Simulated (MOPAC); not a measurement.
# SnHClF (SMILES [F][SnH][Cl]) at PM6-D3

What is the vertical ionisation energy of SnHClF at PM6-D3? 

The results are computed with MOPAC 23.2.5.

5 further runs of the same task are left out: 5 set aside as unsound or not needed.

### 1 The molecule

SnHClF has 4 atoms, charge 0, and is taken as a doublet. As SMILES, `[F][SnH][Cl]`. The shape was relaxed beforehand at PM6-D3.

Bond lengths: F1–Sn2 1.986 Å, Sn2–Cl3 2.335 Å, Sn2–H4 1.702 Å. Angles: F1–Sn2–Cl3 102.2°, F1–Sn2–H4 106.9°, Cl3–Sn2–H4 112.7°.

### 2 The harmonic vibrations at PM6-D3

input.mop

```
THERMO(298,398,100) UHF DOUBLET FORCE PM6-D3 THREADS=1 AUX(PRECISION=6)
ClFHSn

F -1.542996 1 0.244454 1 0.908330 1
Sn -0.237704 1 -0.201662 1 -0.520040 1
Cl 1.372658 1 -1.426887 1 0.645636 1
H 0.365823 1 1.273117 1 -1.116760 1
```

Launch:

```
$ mopac input.mop
```

input.out:

```text
MOPAC v23.2.5
PM6-D3 CALCULATION RESULTS
[...]
           Empirical Formula: H F Sn Cl  =     4 atoms
      MOLECULAR POINT GROUP   :   C1
[...]
 DIPOLE           X         Y         Z       TOTAL
 POINT-CHG.     3.855    -4.307     0.320     5.789
 HYBRID        -0.903     0.884    -0.595     1.396
 SUM            2.952    -3.423    -0.275     4.528
          GRADIENT NORM =   0.02494
[...]
          ZERO POINT ENERGY       6.123 KCAL/MOL
[...]
 FREQUENCY           100.58         F 1 -- Sn2         +46.9% ( 99.9%)      1.6%
[...]
 FREQUENCY           355.97         Sn2 -- Cl3         +87.9% (100.5%)     99.9%
[...]
 FREQUENCY           434.11         Sn2 -- H 4         +99.3% ( 98.0%)      0.5%
[...]
 FREQUENCY           487.12         Sn2 -- H 4         +99.0% ( 96.6%)      0.3%
[...]
 FREQUENCY           593.59         F 1 -- Sn2         +96.1% (100.0%)    100.0%
[...]
 FREQUENCY          2311.45         Sn2 -- H 4        +100.0% (100.0%)    100.0%
[...]
   TEMP. (K)   PARTITION FUNCTION   H.O.F.    ENTHALPY  HEAT CAPACITY ENTROPY
                                   KCAL/MOL   CAL/MOLE    CAL/K/MOL  CAL/K/MOL
 298.00  VIB.     0.4232D+01                  1105.4256     7.2330     6.5766
         ROT.     0.1170D+06                   888.2803     2.9808    26.1712
         INT.     0.4952D+06                  1993.7059    10.2138    32.7478
         TRA.     0.2222D+28                  1480.4672     4.9680    41.3694
         TOT.                      -57.214    3474.1731    15.1818    74.1171
 298.00  VIB.     0.4232D+01                  1105.4256     7.2330     6.5766
         ROT.     0.1170D+06                   888.2803     2.9808    26.1712
[...]
           FORCE CONSTANT IN CARTESIAN COORDINATES (Millidynes/A)
    ATOM   CHEMICAL       X               Y               Z
   NUMBER   SYMBOL  FORCE CONSTANT  FORCE CONSTANT  FORCE CONSTANT
      1       F        3.401477        0.079903        0.087442
      2      Sn        3.886298        2.828387        2.588574
      3      Cl        0.128804        1.953548        0.056606
      4       H        0.393980        0.743486        2.249633
[...]
 * JOB ENDED NORMALLY *
[...]
```

It took 0.18 s on 1 thread of Arm Neoverse N1, shared host.

### 3 The singlet cation: the energy at PM6-D3

input.mop

```
DISP 1SCF CHARGE=1 PM6-D3 THREADS=1 AUX(PRECISION=6)


F     -1.542996 1     0.244454 1     0.908330 1
Sn    -0.237704 1    -0.201662 1    -0.520040 1
Cl     1.372658 1    -1.426887 1     0.645636 1
H      0.365823 1     1.273117 1    -1.116760 1
```

Launch:

```
$ mopac input.mop
```

input.out, cut to the lines that bear on the results:

```text
MOPAC v23.2.5
PM6-D3 CALCULATION RESULTS
[...]
           Empirical Formula: H F Sn Cl  =     4 atoms
      MOLECULAR POINT GROUP   :   C1
[...]
     SCF FIELD WAS ACHIEVED
[...]
                              SUM =        141.09000 KCAL/MOL = FINAL HEAT OF FORMATION
          TOTAL ENERGY            =       -804.98869 EV
          ELECTRONIC ENERGY       =      -1406.21778 EV
          CORE-CORE REPULSION     =        601.22908 EV
          COSMO AREA              =        110.49 SQUARE ANGSTROMS
          COSMO VOLUME            =         99.66 CUBIC ANGSTROMS
          IONIZATION POTENTIAL    =         16.412567 EV
          HOMO LUMO ENERGIES (EV) =        -16.413 -8.518
          NO. OF FILLED LEVELS    =          9
          MOLECULAR WEIGHT        =        174.1493         POINT GROUP:  C1
[...]
                             CARTESIAN COORDINATES
   1    F       -1.542996000     0.244454000     0.908330000
   2   Sn       -0.237704000    -0.201662000    -0.520040000
   3   Cl        1.372658000    -1.426887000     0.645636000
   4    H        0.365823000     1.273117000    -1.116760000
           Empirical Formula: H F Sn Cl  =     4 atoms
      MOLECULAR POINT GROUP   :   C1
[...]
              NET ATOMIC CHARGES AND DIPOLE CONTRIBUTIONS
  ATOM NO.   TYPE          CHARGE      No. of ELECS.   s-Pop       p-Pop       d-Pop
    1          F          -0.427018        7.4270     1.98082     5.44619
    2         Sn           1.611081        2.3889     1.17456     1.21436
    3         Cl          -0.230113        7.2301     1.99810     5.22950     0.00251
    4          H           0.046049        0.9540     0.95395
 DIPOLE           X         Y         Z       TOTAL
 POINT-CHG.     0.123     1.689    -6.222     6.448
 HYBRID        -0.636    -1.230     0.145     1.392
 SUM           -0.512     0.459    -6.076     6.115
[...]
 * JOB ENDED NORMALLY *
[...]
```

Run time: 0.04 s. Hardware: 1 thread of Arm Neoverse N1, shared host.

### 4 What came out

Level: PM6-D3.

| quantity | value |
| --- | --- |
| run 2, PM6-D3: heat of formation | -57.2 kcal/mol |
| run 2, PM6-D3: lowest harmonic wavenumber | 101 cm⁻¹ |
| run 2, PM6-D3: highest harmonic wavenumber | 2311 cm⁻¹ |
| run 2, PM6-D3: zero-point energy | 25.6 kJ/mol |
| singlet cation: total energy | -29.58279 Eh |
| singlet cation: HOMO energy | -16.41 eV |
| singlet cation: LUMO energy | -8.52 eV |
| singlet cation: HOMO–LUMO gap | 7.89 eV |
| singlet cation: dispersion energy | -1.22 kJ/mol |
| singlet cation: heat of formation | 141.1 kcal/mol |
| vertical ionisation energy (to the singlet cation) | 8.599 eV |

Removing an electron at fixed nuclei costs 8.60 eV (830 kJ/mol). Only the singlet of the ionised species was computed; a triplet could lie lower. All 6 modes (run 2, PM6-D3) are real, so the shape is a minimum at this level.
